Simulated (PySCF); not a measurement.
# InF (SMILES [F][In]): M06-L/def2-TZVPP (core potential)

What is the vertical singlet–triplet gap of InF at M06-L/def2-TZVPP (core potential)? The job is set up through a Python script.

Program for the calculation: PySCF 2.14.0.

4 further runs of the same task are left out: 4 set aside as unsound or not needed. Runs told in other sessions of the task aren't counted.

## (1) Starting point

InF: 2 atoms, total charge 0, spin state singlet. As SMILES, `[F][In]`. Geometry: a GFN2-xTB relaxation, a rough one for these elements and not checked as a minimum.

Bond lengths: F1–In2 2.025 Å.

## (2) The energy at M06-L/def2-TZVPP (core potential)

Input file start.xyz:

```xyz
2

F      0.000000     0.000000     0.000000
In     0.000000     0.000000     2.025490
```

Input file input.py:

```python
from pyscf import gto, dft

molecule = gto.Mole()
molecule.atom = 'start.xyz'
molecule.ecp = {'In': 'def2-svp'}
molecule.spin = 0
molecule.basis = 'def2-tzvpp'
molecule.charge = 0
molecule.verbose = 3
molecule.max_memory = 1860
molecule.build()

mf = dft.RKS(molecule, xc='m06-l')
mf.grids.level = 5
mf.conv_tol = 1e-10
mf.kernel()
if not mf.converged:
    mf = mf.newton().run(mf.mo_coeff, mf.mo_occ)

energy = mf.e_tot
print('E(%s) = %.9f' % ('M06-L', energy))
```

Launch:

```console
$ OMP_NUM_THREADS=1 python input.py
```

Standard output:

```text
converged SCF energy = -290.213522141522
E(M06-L) = -290.213522142
```

Wall time 11 s (1 thread of Arm Neoverse V2, shared host); peak memory 0.42 GiB.

## (3) The triplet at the same level

Input file run.py:

```python
from pyscf import gto, dft

mol = gto.M(
    atom='''
F      0.000000     0.000000     0.000000
In     0.000000     0.000000     3.827621
''',
    ecp={'In': 'def2-svp'},
    verbose=3,
    spin=2,
    unit='bohr',
    basis='def2-tzvpp',
    max_memory=1860,
)

calc0 = dft.UKS(mol, xc='m06-l')
calc0.conv_tol = 1e-10
calc0.grids.level = 5
calc0.kernel()
if not calc0.converged:
    calc0 = calc0.newton().run(calc0.mo_coeff, calc0.mo_occ)

e_final = calc0.e_tot
print('E(%s) = %.9f' % ('M06-L', e_final))
```

Launch:

```console
$ OMP_NUM_THREADS=1 python run.py
```

Standard output:

```text
WARN: HOMO -0.476335210759468 >= LUMO -0.719667328928661

WARN: HOMO -0.0131797312570248 >= LUMO -0.102300214169485

WARN: HOMO -0.0984043505640157 >= LUMO -0.220575690338844

WARN: HOMO -0.102407579754407 >= LUMO -0.245242133168723

WARN: HOMO -0.112086374042549 >= LUMO -0.237227398746469

WARN: HOMO -0.11337043481928 >= LUMO -0.238905415011605

WARN: HOMO -0.11340739827008 >= LUMO -0.239150169143869

WARN: HOMO -0.113343166739928 >= LUMO -0.239137438068497

WARN: HOMO -0.113366121369439 >= LUMO -0.239210132853621

WARN: HOMO -0.113386142016735 >= LUMO -0.239259938553612

WARN: HOMO -0.113380534804651 >= LUMO -0.239262917435518

WARN: HOMO -0.113381674128846 >= LUMO -0.23926747444435

WARN: HOMO -0.113381719719041 >= LUMO -0.239268119727669

WARN: HOMO -0.113381649804266 >= LUMO -0.239268653061817

converged SCF energy = -290.062406855042  <S^2> = 2.0040234  2S+1 = 3.0026811
E(M06-L) = -290.062406855
```

Run time: 23 s. Hardware: 1 thread of Arm Neoverse V2, shared host; peak memory 0.43 GiB.

## (4) Summary of results

At M06-L/def2-TZVPP (core potential):

| quantity | value |
| --- | --- |
| singlet: total energy | -290.21352 Eh |
| singlet: dipole moment | 3.28 D |
| singlet: HOMO energy | -6.56 eV |
| singlet: LUMO energy | -2.01 eV |
| singlet: HOMO–LUMO gap | 4.55 eV |
| triplet: total energy | -290.06241 Eh |
| triplet: dipole moment | 2.67 D |
| triplet: HOMO energy (highest over α and β) | -3.09 eV |
| triplet: ⟨S²⟩ | 2.004 |
| vertical energy of the triplet above the singlet | 4.112 eV |

What this shows: At this shape the triplet lies 4.11 eV (95 kcal/mol) above the singlet.
